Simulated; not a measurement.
# Er2O: one candidate of a structure search

Where does this trial cell of Er2O go when cell and atoms are let free?

Computed with an electronic-structure code (DFT PBE, scalar-relativistic, plane waves, PAW; 4f electrons in the core of a trivalent norm-conserving potential, unless a step's input says otherwise).

**1. The structure to begin with**

The structure is tetragonal, space group P4/mmm (No. 123). The conventional cell has a = 4.009 Å, b = 4.009 Å, c = 4.101 Å, α = 90.00°, β = 90.00°, γ = 90.00°. Er (site symmetry mmm) is surrounded by 4 Er at 2.83 Å and 4 O at 2.87 Å. O (site symmetry 4/mmm) is surrounded by 8 Er at 2.87 Å.

Coordinates:

```cif
data_structure
_symmetry_space_group_name_H-M 'P4/mmm'
_symmetry_Int_Tables_number 123
_cell_length_a 4.0089
_cell_length_b 4.0089
_cell_length_c 4.1013
_cell_angle_alpha 90.000
_cell_angle_beta 90.000
_cell_angle_gamma 90.000
_cell_volume 65.91
loop_
_atom_site_label
_atom_site_type_symbol
_atom_site_symmetry_multiplicity
_atom_site_Wyckoff_symbol
_atom_site_fract_x
_atom_site_fract_y
_atom_site_fract_z
_atom_site_occupancy
Er1 Er 2 f 0.50000 0.00000 0.00000 1
O1 O 1 d 0.50000 0.50000 0.50000 1
```

The cell is invented: random cell by space group and Wyckoff sites (P4/mmm, No. 123). Its size is a rough estimate.

**2. Probe: one point on a coarse mesh**

Contents of input.yaml:

```yaml
crystal:
  lattice:
    - [4.00886481, 0.0, 0.0]
    - [0.0, 4.00886481, 0.0]
    - [0.0, 0.0, 4.10129268]
  atoms:
    - { symbol: Er, position: [0.5, 0.0, 0.0] }
    - { symbol: Er, position: [0.0, 0.5, 0.0] }
    - { symbol: O, position: [0.5, 0.5, 0.5] }
basis:
  ecutwfc: 770
kpoints:
  mp_grid: { grid: [4, 4, 4] }
hamiltonian:
  xc: pbe
  pseudopotentials:
    kind: paw
    paw: { Er: "pseudopotentials/pbe/nc/lanthanide_3plus/Er.nc.paw" }
scf:
  occupations: { method: gaussian, width: 0.1 }
  lower_state_search: "off"
output:
  forces: true
  stress: true
  eigenvalues: true
```

Run with:

```bash
$ dft run input.yaml --threads 1 --pin off --max-ram 2560MiB --backend cpu --events-out ev --progress --plain --runs-dir out
```

Log (excerpt; [...] marks lines left out):

```text
[...]
SCF converged after 10 iterations
Free energy (F): -3022.577322 eV
[...]
E sigma→0 (E₀):  -3022.566639 eV
Entropy (-TS):   -0.021367 eV (-7.122 meV/atom)
Fermi energy:    10.401315 eV
[...]
--- Forces (eV/Å), atoms counted from 1 ---
  atom   1  Er     0.00000000     0.00000000     0.00000000
  atom   2  Er     0.00000000     0.00000000     0.00000000
  atom   3  O      0.00000000     0.00000000     0.00000000
[...]
--- Stress (GPa, compression-positive) ---
        9.316760       0.000000       0.000000
        0.000000       9.316760       0.000000
        0.000000       0.000000     -26.128924
  P = ⅓ Tr σ = -2.4985 GPa (-24.985 kbar)
--- Band table (eV; the first three rows and the last of 18) ---
  k-point 0: bands = ["-40.8230", "-40.4575", "-15.3251", "-15.3251", "-14.7857", "-14.3070", "-13.6683", "-13.6683", "-7.4795", "6.5624", "6.8293", "7.2231", "7.2231", "7.9043", "9.3302", "10.3473", "11.8513", "11.8513"]
[...]
```

It took 4.3 s on 1 thread of Intel Xeon at 2.70GHz, shared host; peak memory 0.37 GiB.

The probe gives pressure -2.5 GPa, largest force 0.00 eV/Å, gap on this mesh none (metal). A cheap, loose relaxation comes first.

**3. Rough relaxation on the coarse mesh**

Edit input.yaml of step 2 so:

```diff
@@ -25 +25,6 @@
   eigenvalues: true
+relax:
+  adjacent_minimum: "off"
+  f_tol: 0.04
+  max_steps: 70
+  cell: { stress_tol: 0.4 }
```

Run with:

```bash
$ dft run input.yaml --threads 1 --pin off --max-ram 2560MiB --backend cpu --events-out ev --progress --plain --runs-dir out
```

Log:

```text
Warning: RAYON_NUM_THREADS=1 ignored (pool sized by the plan → 1); use --threads N
Er: read from a norm-conserving record beside PAW files; such a site has no one-centre terms, and under a hybrid no exact exchange with its core (scaled_semilocal), whatever hamiltonian.pseudopotentials.frozen_core_exchange says
Engine: dft, x86_64-unknown-linux-gnu
Pseudopotentials: kind: paw
Pseudopotential: Er, nc, valence charge 11, recommended cutoff 761.918815 eV (normal), <dir>
Pseudopotential: O, paw, valence charge 6, recommended cutoff 420 eV (normal), O.paw
Functional definition: PBE
  parameter kappa = 0.804
  parameter beta = 0.06672455060314922
  exchange = pbe_x(kappa = kappa, mu = beta*pi^2/3)
  correlation = pbe_c(beta = beta)
Crystal: 3 atoms, lattice volume = 65.912 Å³
Basis set: ecut = 770 eV, 3183 PW (Γ), exchange–correlation on 80×80×80 points (8 copies of the dense FFT grid, shifted against one another)
Bands: 18, of which v1, the nominal top of the filled ones, is band 14 counted from 1 (13 counted from 0)
Symmetry: 16 space group operations
Space group: P4/mmm (ITA 123), of the structure as read, at distance tolerance 4.0e-5 Å
k-points: 18 of 64
Non-local potential: Er, projectors of the file, l = 0: 2, l = 1: 2, l = 2: 2, l = 3: 1
Non-local potential: O, projectors of the file, l = 0: 2, l = 1: 2, l = 2: 1
PAW form: soft (Blöchl's): semilocal exchange-correlation on the pseudo side does not see the compensation charge
PAW one-centre angular grid: O, 110 points (default); XC on 64 Gauss nodes
Initial density: superposition of atomic densities (chi_scale 0.1, normalization cell, long waves kept (reshape's long-wave potential 0.01 eV rms))
Initial wavefunctions: pseudopotential atomic-orbital guess
Functional: x = pbe(κ = 0.804, μ = 0.2195149727645171), c = pbe(β = 0.06672455060314922)
SCF iter   1: F=—  HF=-3030.184633 eV  |F-HF|=—  |Δ(HF+E_count)|=         —  Δρ=2.47e-1  dr2=6.32e1  ethr=3.10e-3  ⟨swp⟩=5.3  Hψ=1577  notcnv=0
preconditioner: auto → Kerker (q_TF=auto, 2.366 Å⁻¹)  [metal: Δε(μ)=0.080 eV  Ē_g=5.239 eV  σ=0.100 eV  W_gap=0.42  n_scr=18 (ndim 8)  ℏωp=15.8 eV  f_vac=0.000  D(μ)=3.00/eV (n_scr^D=26)]
SCF iter   2: F=—  HF=-3023.416852 eV  |F-HF|=—  |Δ(HF+E_count)|=    6.77e0  Δρ=5.53e-2  dr2=4.22e0  ethr=3.10e-3  ⟨swp⟩=4.6  Hψ=828  notcnv=0  defer=2
SCF iter   3: F=—  HF=-3022.775708 eV  |F-HF|=—  |Δ(HF+E_count)|=   6.41e-1  Δρ=1.90e-2  dr2=7.38e-1  ethr=3.10e-3  ⟨swp⟩=3.2  Hψ=641  notcnv=0  defer=1
SCF iter   4: F=—  HF=-3022.577844 eV  |F-HF|=—  |Δ(HF+E_count)|=   1.98e-1  Δρ=8.43e-3  dr2=4.37e-2  ethr=2.63e-3  ⟨swp⟩=3.9  Hψ=685  notcnv=0  defer=2
SCF iter   5: F=—  HF=-3022.575890 eV  |F-HF|=—  |Δ(HF+E_count)|=   1.95e-3  Δρ=3.09e-3  dr2=7.64e-3  ethr=1.56e-4  ⟨swp⟩=1.4  Hψ=438  notcnv=0  defer=2
SCF iter   6: F=—  HF=-3022.577211 eV  |F-HF|=—  |Δ(HF+E_count)|=   1.32e-3  Δρ=6.77e-4  dr2=2.79e-4  ethr=2.73e-5  ⟨swp⟩=2.2  Hψ=422  notcnv=0  defer=2
SCF iter   7: F=—  HF=-3022.577319 eV  |F-HF|=—  |Δ(HF+E_count)|=   1.09e-4  Δρ=1.90e-4  dr2=3.18e-5  ethr=9.97e-7  ⟨swp⟩=2.3  Hψ=450  notcnv=0  defer=2
SCF iter   8: F=—  HF=-3022.577321 eV  |F-HF|=—  |Δ(HF+E_count)|=   1.51e-6  Δρ=4.67e-5  dr2=1.67e-6  ethr=1.14e-7  ⟨swp⟩=2.1  Hψ=415  notcnv=0  defer=2
SCF iter   9: F=—  HF=-3022.577322 eV  |F-HF|=—  |Δ(HF+E_count)|=   1.02e-6  Δρ=1.15e-5  dr2=1.14e-7  ethr=5.98e-9  ⟨swp⟩=2.0  Hψ=437  notcnv=0  defer=2
SCF iter  10: F=-3022.577322 eV  HF=-3022.577322 eV  |F-HF|=3.26e-9  |Δ(HF+E_count)|=   4.86e-8  Δρ=3.41e-6  dr2=1.29e-8  ethr=3.57e-10  ⟨swp⟩=7.3  Hψ=1660  notcnv=0
SCF 1 converged in 10 iterations: F = -3022.577322 eV  dr2 = 1.29e-8
relax step   1: F+E_penalty+E_count = -3022.57732205 eV  Δ(F+E_penalty+E_count) = +0.000e0 eV  max|allowed force component| = 6.048e-30 eV/Å  Δτ_max = 0.0000 Å  P = -2.498 GPa  Ω = 65.912 Å³  (10 SCF iters, dr2 threshold 1.00e-7 eV, accepted)
Crystal: 3 atoms, lattice volume = 64.818 Å³
Basis set: ecut = 770 eV, 3133 PW (Γ), exchange–correlation on 80×80×80 points (8 copies of the dense FFT grid, shifted against one another)
Initial density: handed on by an earlier stage of this run
Initial wavefunctions: those handed on with the density
iter 1 solved again at ethr=1.07e-4 eV; its pass at ethr=3.10e-3 eV (dr2=3.00e-2 eV) is discarded
SCF iter   1: F=—  HF=-3023.185312 eV  |F-HF|=—  |Δ(HF+E_count)|=         —  Δρ=5.79e-3  dr2=3.07e-2  ethr=1.07e-4  ⟨swp⟩=1.4  Hψ=2283  notcnv=0
preconditioner: auto → Kerker (q_TF=auto, 2.372 Å⁻¹)  [metal: Δε(μ)=0.075 eV  Ē_g=4.565 eV  σ=0.100 eV  W_gap=0.39  n_scr=18 (ndim 8)  ℏωp=14.6 eV  f_vac=0.000  D(μ)=3.72/eV (n_scr^D=32)]
SCF iter   2: F=—  HF=-3023.182297 eV  |F-HF|=—  |Δ(HF+E_count)|=   3.02e-3  Δρ=3.75e-3  dr2=1.06e-2  ethr=1.07e-4  ⟨swp⟩=1.9  Hψ=360  notcnv=0
SCF iter   3: F=—  HF=-3023.181424 eV  |F-HF|=—  |Δ(HF+E_count)|=   8.72e-4  Δρ=2.40e-3  dr2=5.83e-3  ethr=3.80e-5  ⟨swp⟩=2.0  Hψ=388  notcnv=0
SCF iter   4: F=—  HF=-3023.180655 eV  |F-HF|=—  |Δ(HF+E_count)|=   7.69e-4  Δρ=4.94e-4  dr2=1.77e-4  ethr=2.08e-5  ⟨swp⟩=2.0  Hψ=383  notcnv=0
SCF iter   5: F=—  HF=-3023.180644 eV  |F-HF|=—  |Δ(HF+E_count)|=   1.10e-5  Δρ=1.05e-4  dr2=6.86e-6  ethr=6.33e-7  ⟨swp⟩=2.3  Hψ=423  notcnv=0
SCF iter   6: F=—  HF=-3023.180645 eV  |F-HF|=—  |Δ(HF+E_count)|=   8.83e-7  Δρ=3.11e-5  dr2=6.70e-7  ethr=2.45e-8  ⟨swp⟩=2.4  Hψ=471  notcnv=0
SCF iter   7: F=-3023.180645 eV  HF=-3023.180645 eV  |F-HF|=1.07e-8  |Δ(HF+E_count)|=   2.53e-7  Δρ=5.94e-6  dr2=1.47e-8  ethr=1.07e-9  ⟨swp⟩=7.1  Hψ=1546  notcnv=0
SCF 2 converged in 7 iterations: F = -3023.180645 eV  dr2 = 1.47e-8
relax step   2: F+E_penalty+E_count = -3023.18064528 eV  Δ(F+E_penalty+E_count) = -6.033e-1 eV  max|allowed force component| = 1.486e-29 eV/Å  Δτ_max = 0.0000 Å  P = -3.934 GPa  Ω = 64.818 Å³  energy of the carried Pulay correction = +5.582e-5 eV  (7 SCF iters, dr2 threshold 3.00e-7 eV, accepted)
Crystal: 3 atoms, lattice volume = 62.407 Å³
Basis set: ecut = 770 eV, 3093 PW (Γ), exchange–correlation on 80×80×80 points (8 copies of the dense FFT grid, shifted against one another)
iter 1 solved again at ethr=4.91e-4 eV; its pass at ethr=3.10e-3 eV (dr2=1.37e-1 eV) is discarded
SCF iter   1: F=—  HF=-3023.701337 eV  |F-HF|=—  |Δ(HF+E_count)|=         —  Δρ=1.15e-2  dr2=1.38e-1  ethr=4.91e-4  ⟨swp⟩=1.0  Hψ=2289  notcnv=0
preconditioner: auto → Resta (q_TF=auto, 2.387 Å⁻¹)  ε∞=10.6  [insulator: Δε(μ)=0.151 eV  Ē_g=4.788 eV  σ=0.100 eV  W_gap=0.64  n_scr=18 (ndim 8)  ℏωp=14.9 eV  f_vac=0.000  D(μ)=1.53/eV (n_scr^D=6)  ε∞_Penn≈10.6]
SCF iter   2: F=—  HF=-3023.680904 eV  |F-HF|=—  |Δ(HF+E_count)|=   2.04e-2  Δρ=7.60e-3  dr2=3.37e-2  ethr=4.91e-4  ⟨swp⟩=2.1  Hψ=463  notcnv=0
preconditioner: auto → Kerker (q_TF=auto, 2.387 Å⁻¹)  [metal: Δε(μ)=0.067 eV  Ē_g=4.906 eV  σ=0.100 eV  W_gap=0.34  n_scr=18 (ndim 8)  ℏωp=14.9 eV  f_vac=0.000  D(μ)=2.73/eV (n_scr^D=26)]
SCF iter   3: F=—  HF=-3023.675779 eV  |F-HF|=—  |Δ(HF+E_count)|=   5.12e-3  Δρ=3.41e-3  dr2=1.50e-2  ethr=1.20e-4  ⟨swp⟩=2.0  Hψ=540  notcnv=0
SCF iter   4: F=—  HF=-3023.672591 eV  |F-HF|=—  |Δ(HF+E_count)|=   3.19e-3  Δρ=9.35e-4  dr2=4.90e-4  ethr=5.35e-5  ⟨swp⟩=2.3  Hψ=414  notcnv=0
SCF iter   5: F=—  HF=-3023.672643 eV  |F-HF|=—  |Δ(HF+E_count)|=   5.20e-5  Δρ=4.17e-4  dr2=2.19e-4  ethr=1.75e-6  ⟨swp⟩=2.5  Hψ=533  notcnv=0
SCF iter   6: F=—  HF=-3023.672588 eV  |F-HF|=—  |Δ(HF+E_count)|=   5.47e-5  Δρ=1.47e-4  dr2=2.57e-5  ethr=7.82e-7  ⟨swp⟩=1.2  Hψ=328  notcnv=0
SCF iter   7: F=—  HF=-3023.672582 eV  |F-HF|=—  |Δ(HF+E_count)|=   5.37e-6  Δρ=1.87e-5  dr2=4.34e-7  ethr=9.17e-8  ⟨swp⟩=1.4  Hψ=338  notcnv=0
SCF iter   8: F=-3023.672583 eV  HF=-3023.672583 eV  |F-HF|=1.02e-8  |Δ(HF+E_count)|=   3.47e-8  Δρ=5.35e-6  dr2=2.26e-8  ethr=1.07e-9  ⟨swp⟩=7.4  Hψ=1562  notcnv=0
SCF 3 converged in 8 iterations: F = -3023.672583 eV  dr2 = 2.26e-8
relax step   3: F+E_penalty+E_count = -3023.67258252 eV  Δ(F+E_penalty+E_count) = -4.919e-1 eV  max|allowed force component| = 1.117e-28 eV/Å  Δτ_max = 0.0000 Å  P = -3.951 GPa  Ω = 62.407 Å³  energy of the carried Pulay correction = +1.948e-4 eV  (8 SCF iters, dr2 threshold 3.00e-7 eV, accepted)
[... 12 lines left out ...]
relax step   4: F+E_penalty+E_count = -3024.13075111 eV  Δ(F+E_penalty+E_count) = -4.582e-1 eV  max|allowed force component| = 8.940e-30 eV/Å  Δτ_max = 0.0000 Å  P = -3.983 GPa  Ω = 60.015 Å³  energy of the carried Pulay correction = +3.384e-4 eV  (7 SCF iters, dr2 threshold 3.00e-7 eV, accepted)
[... 12 lines left out ...]
relax step   5: F+E_penalty+E_count = -3024.48541562 eV  Δ(F+E_penalty+E_count) = -3.547e-1 eV  max|allowed force component| = 1.157e-29 eV/Å  Δτ_max = 0.0000 Å  P = -3.041 GPa  Ω = 57.079 Å³  energy of the carried Pulay correction = +5.249e-4 eV  (7 SCF iters, dr2 threshold 3.00e-7 eV, accepted)
[... 12 lines left out ...]
relax step   6: F+E_penalty+E_count = -3024.73812170 eV  Δ(F+E_penalty+E_count) = -2.527e-1 eV  max|allowed force component| = 8.415e-30 eV/Å  Δτ_max = 0.0000 Å  P = -1.256 GPa  Ω = 54.155 Å³  energy of the carried Pulay correction = +7.204e-4 eV  (6 SCF iters, dr2 threshold 3.00e-7 eV, accepted)
[... 13 lines left out ...]
relax step   7: F+E_penalty+E_count = -3024.86300076 eV  Δ(F+E_penalty+E_count) = -1.249e-1 eV  max|allowed force component| = 7.100e-30 eV/Å  Δτ_max = 0.0000 Å  P = +1.346 GPa  Ω = 51.878 Å³  energy of the carried Pulay correction = +8.776e-4 eV  (7 SCF iters, dr2 threshold 3.00e-7 eV, accepted)
[... 13 lines left out ...]
relax step   8: F+E_penalty+E_count = -3024.86573822 eV  Δ(F+E_penalty+E_count) = -2.737e-3 eV  max|allowed force component| = 2.104e-29 eV/Å  Δτ_max = 0.0000 Å  P = +0.568 GPa  Ω = 52.365 Å³  energy of the carried Pulay correction = +8.420e-4 eV  (6 SCF iters, dr2 threshold 3.00e-7 eV, accepted)
[... 13 lines left out ...]
relax step   9: F+E_penalty+E_count = -3024.86653092 eV  Δ(F+E_penalty+E_count) = -7.927e-4 eV  max|allowed force component| = 2.630e-30 eV/Å  Δτ_max = 0.0000 Å  P = -0.012 GPa  Ω = 52.751 Å³  energy of the carried Pulay correction = +8.136e-4 eV  (6 SCF iters, dr2 threshold 3.00e-7 eV, accepted)
Basis set: ecut = 770 eV, 2577 PW (Γ), exchange–correlation on 80×80×54 points (8 copies of the dense FFT grid, shifted against one another)
Initial wavefunctions: pseudopotential atomic-orbital guess (no wavefunctions were taken with the density)
iter 1 solved again at ethr=6.37e-8 eV; its pass at ethr=3.10e-3 eV (dr2=1.78e-5 eV) is discarded
SCF iter   1: F=—  HF=-3024.867014 eV  |F-HF|=—  |Δ(HF+E_count)|=         —  Δρ=1.79e-4  dr2=8.34e-7  ethr=6.37e-8  ⟨swp⟩=3.2  Hψ=2466  notcnv=0
preconditioner: auto → none  [insulator: Δε(μ)=0.205 eV  Ē_g=5.814 eV  σ=0.100 eV  W_gap=0.80  n_scr=10 (ndim 8)  ℏωp=16.2 eV  f_vac=0.000  D(μ)=0.96/eV (n_scr^D=4)  ε∞_Penn≈8.7]
SCF iter   2: F=—  HF=-3024.867008 eV  |F-HF|=—  |Δ(HF+E_count)|=   5.52e-6  Δρ=8.99e-5  dr2=2.10e-7  ethr=2.98e-9  ⟨swp⟩=2.4  Hψ=474  notcnv=0
iter 3 did not close the SCF: its close was put off for the readings that it lacked (scf_convergence_deferred on its scf_iter line)
SCF iter   3: F=-3024.867012 eV  HF=-3024.867012 eV  |F-HF|=2.85e-10  |Δ(HF+E_count)|=   4.03e-6  Δρ=1.54e-6  dr2=2.56e-10  ethr=7.51e-10  ⟨swp⟩=2.0  Hψ=528  notcnv=0
iter 4 did not close the SCF: its close was put off for the readings that it lacked (scf_convergence_deferred on its scf_iter line)
SCF iter   4: F=-3024.867012 eV  HF=-3024.867012 eV  |F-HF|=3.68e-11  |Δ(HF+E_count)|=  4.81e-10  Δρ=4.99e-7  dr2=7.05e-11  ethr=1.00e-12  ⟨swp⟩=2.7  Hψ=615  notcnv=0
iter 5 did not close the SCF: its close was put off for the readings that it lacked (scf_convergence_deferred on its scf_iter line)
SCF iter   5: F=-3024.867012 eV  HF=-3024.867012 eV  |F-HF|=2.27e-12  |Δ(HF+E_count)|=  5.46e-12  Δρ=1.09e-7  dr2=3.26e-12  ethr=1.00e-12  ⟨swp⟩=2.0  Hψ=373  notcnv=0
SCF iter   6: F=-3024.867012 eV  HF=-3024.867012 eV  |F-HF|=0.00e0  |Δ(HF+E_count)|=    0.00e0  Δρ=1.30e-8  dr2=3.13e-14  ethr=1.00e-12  ⟨swp⟩=1.9  Hψ=779  notcnv=0
SCF 10 converged in 6 iterations: F = -3024.867012 eV  dr2 = 3.13e-14
relax step  10: F+E_penalty+E_count = -3024.86701227 eV  Δ(F+E_penalty+E_count) = -4.814e-4 eV  max|allowed force component| = 7.626e-30 eV/Å  Δτ_max = 0.0000 Å  P = +0.027 GPa  Ω = 52.751 Å³  stress off target by 4.71e-2 GPa  SCF on the basis re-selected at this cell (its energy is not comparable with the rows above)  (6 SCF iters)
basis re-selected at this cell: Δ(F+E_penalty+E_count) = -4.814e-4 eV, ΔP = +0.039 GPa vs the last step (what re-selecting the basis moved, of the pressure what is left beyond the Pulay correction that the steps carried, after the strain that the cell walked since its last selection, with what the two solves' SCF thresholds leave and, on support functions, any second-order correction that the steps lacked; it is no measure of the basis error at this ecutwfc). The dense FFT grid was sized anew with the basis: this SCF ran on 40×40×27 points, the steps before it on 40×40×40, so part of this shift can come from that change (see relax.cell in the input reference). This SCF's stress stands 4.71e-2 GPa from its target on what of the cell is left free (relax.cell.stress_tol is 4.00e-1 GPa) and its largest allowed force component is 7.63e-30 eV/Å (relax.f_tol is 4.00e-2 eV/Å): within both
SCF converged after 6 iterations
Free energy (F): -3024.867012 eV
Harris-Foulkes:  -3024.867012 eV  (|F-HF|=0.00e0)
Internal energy: -3024.862191 eV  (E = F + TS)
E sigma→0 (E₀):  -3024.864602 eV
Entropy (-TS):   -0.004821 eV (-1.607 meV/atom)
Fermi energy:    13.986832 eV
--- Per-component energies (eV) ---
  E_band       = -190.313613
  E_kinetic    = 792.565357
  E_local      = -1306.730838  (includes V_loc(G=0)·N_el)
  E_nonlocal   = 35.866960
  E_hartree    = 418.958335
  E_xc         = -704.858847
  E_vxc        = -514.895415  (∫ρ·V_xc dr)
  E_paw        = -157.534220  (= ΣΔE_a)
  E_vpaw       = -35.036508  (= ΣTr[D̂ρ^β])
  E_aug_tail   = 0.000164  (compensation charges beyond the density's cutoff)
  E_ewald      = -2103.129102
  E_smearing   = -0.004821  (= −TS)
  E_closure    = -0.000000  (closes the sum)
  Σ components = -3024.867012   (vs F -3024.867012, Δ=0.00e0)
--- Forces (eV/Å), atoms counted from 1 ---
  atom   1  Er    -0.00000000     0.00000000     0.00000000
  atom   2  Er     0.00000000     0.00000000     0.00000000
  atom   3  O      0.00000000     0.00000000     0.00000000
  max |Σ_I F_I| component: 6.31e-30 eV/Å
--- Stress (GPa, compression-positive) ---
        0.047120       0.000000       0.000000
        0.000000       0.047120       0.000000
        0.000000       0.000000      -0.014260
  P = ⅓ Tr σ = 0.0267 GPa (0.267 kbar)
--- Band table (eV; the first three rows and the last of 18) ---
  k-point 0: bands = ["-37.1781", "-36.9773", "-11.6144", "-11.6144", "-10.4794", "-10.4794", "-10.3330", "-10.0935", "-5.9475", "9.0145", "9.0145", "9.3871", "10.0697", "12.5295", "12.5388", "13.4811", "14.7483", "18.2340"]
  k-point 1: bands = ["-37.1088", "-36.9122", "-11.4903", "-11.4903", "-11.2867", "-10.8644", "-10.3960", "-10.3960", "-5.4718", "7.8181", "8.2745", "8.2745", "10.6909", "13.0809", "14.8944", "16.1759", "16.1759", "16.8670"]
  k-point 2: bands = ["-37.0384", "-36.8462", "-12.0889", "-11.5560", "-11.3617", "-11.3617", "-10.3104", "-10.3104", "-5.0367", "6.3450", "7.5482", "7.5482", "12.2984", "13.7612", "14.8975", "14.8975", "15.9931", "18.3184"]
  k-point 17: bands = ["-36.9407", "-36.9407", "-11.7577", "-11.7577", "-11.6633", "-11.4427", "-10.2760", "-10.1275", "-5.5667", "8.3002", "9.1122", "9.1122", "10.8529", "13.7504", "13.7504", "14.7673", "17.3556", "17.8709"]
--- Relaxed structure (9 steps of the walk, 9 accepted, 1 SCFs on fresh bases) ---
  F+E_penalty+E_count = -3024.86701227 eV   max|allowed force component| = 7.626e-30 eV/Å   (the final SCF, on the basis selected at the relaxed cell)
  cell:  # Å, volume = 52.7506 Å³
    - [4.249824478636817, 0.0, 0.0]
    - [-7.645408463156862e-34, 4.249824478636817, 0.0]
    - [0.0, 0.0, 2.920690484235607]
  atoms:
    - { symbol: Er, position: [0.5, -3.0446398804947693e-37, 0.0] }
    - { symbol: Er, position: [5.172039235194407e-36, 0.5, 0.0] }
    - { symbol: O, position: [0.5, 0.5, 0.49999999999999994] }
```

Run time: 39 s. Hardware: 1 thread of Intel Xeon at 2.70GHz, shared host; peak memory 0.39 GiB.

Step by step:

```csv
step,energy from step 1 (eV/cell),largest force component (eV/Å),pressure (GPa),volume (Å³)
1,0.0000,0.0000,-2.50,65.91
2,-0.6033,0.0000,-3.93,64.82
3,-1.0953,0.0000,-3.95,62.41
4,-1.5534,0.0000,-3.98,60.01
5,-1.9081,0.0000,-3.04,57.08
6,-2.1608,0.0000,-1.26,54.16
7,-2.2857,0.0000,1.35,51.88
8,-2.2884,0.0000,0.57,52.37
9,-2.2892,0.0000,-0.01,52.75
10,-2.2897,0.0000,0.03,52.75
```

Step 1 is the start. Step 10 repeats the geometry before it on a plane-wave basis chosen anew for that cell, so its energy need not be comparable with the rows above.

|  | before | after | change |
| --- | --- | --- | --- |
| a (Å) | 4.009 | 4.250 | +6.0 % |
| b (Å) | 4.009 | 4.250 | +6.0 % |
| c (Å) | 4.101 | 2.921 | -28.8 % |
| volume (Å³/atom) | 21.97 | 17.58 | -20.0 % |
| shortest distance (Å) | 2.835 | 2.578 | -9.0 % |
| space group (0.01 Å) | P4/mmm | P4/mmm | same |

The run keeps the 16 symmetry operations of the start, so it could not have lowered the symmetry.

(Part 1 of 2 ends here.)
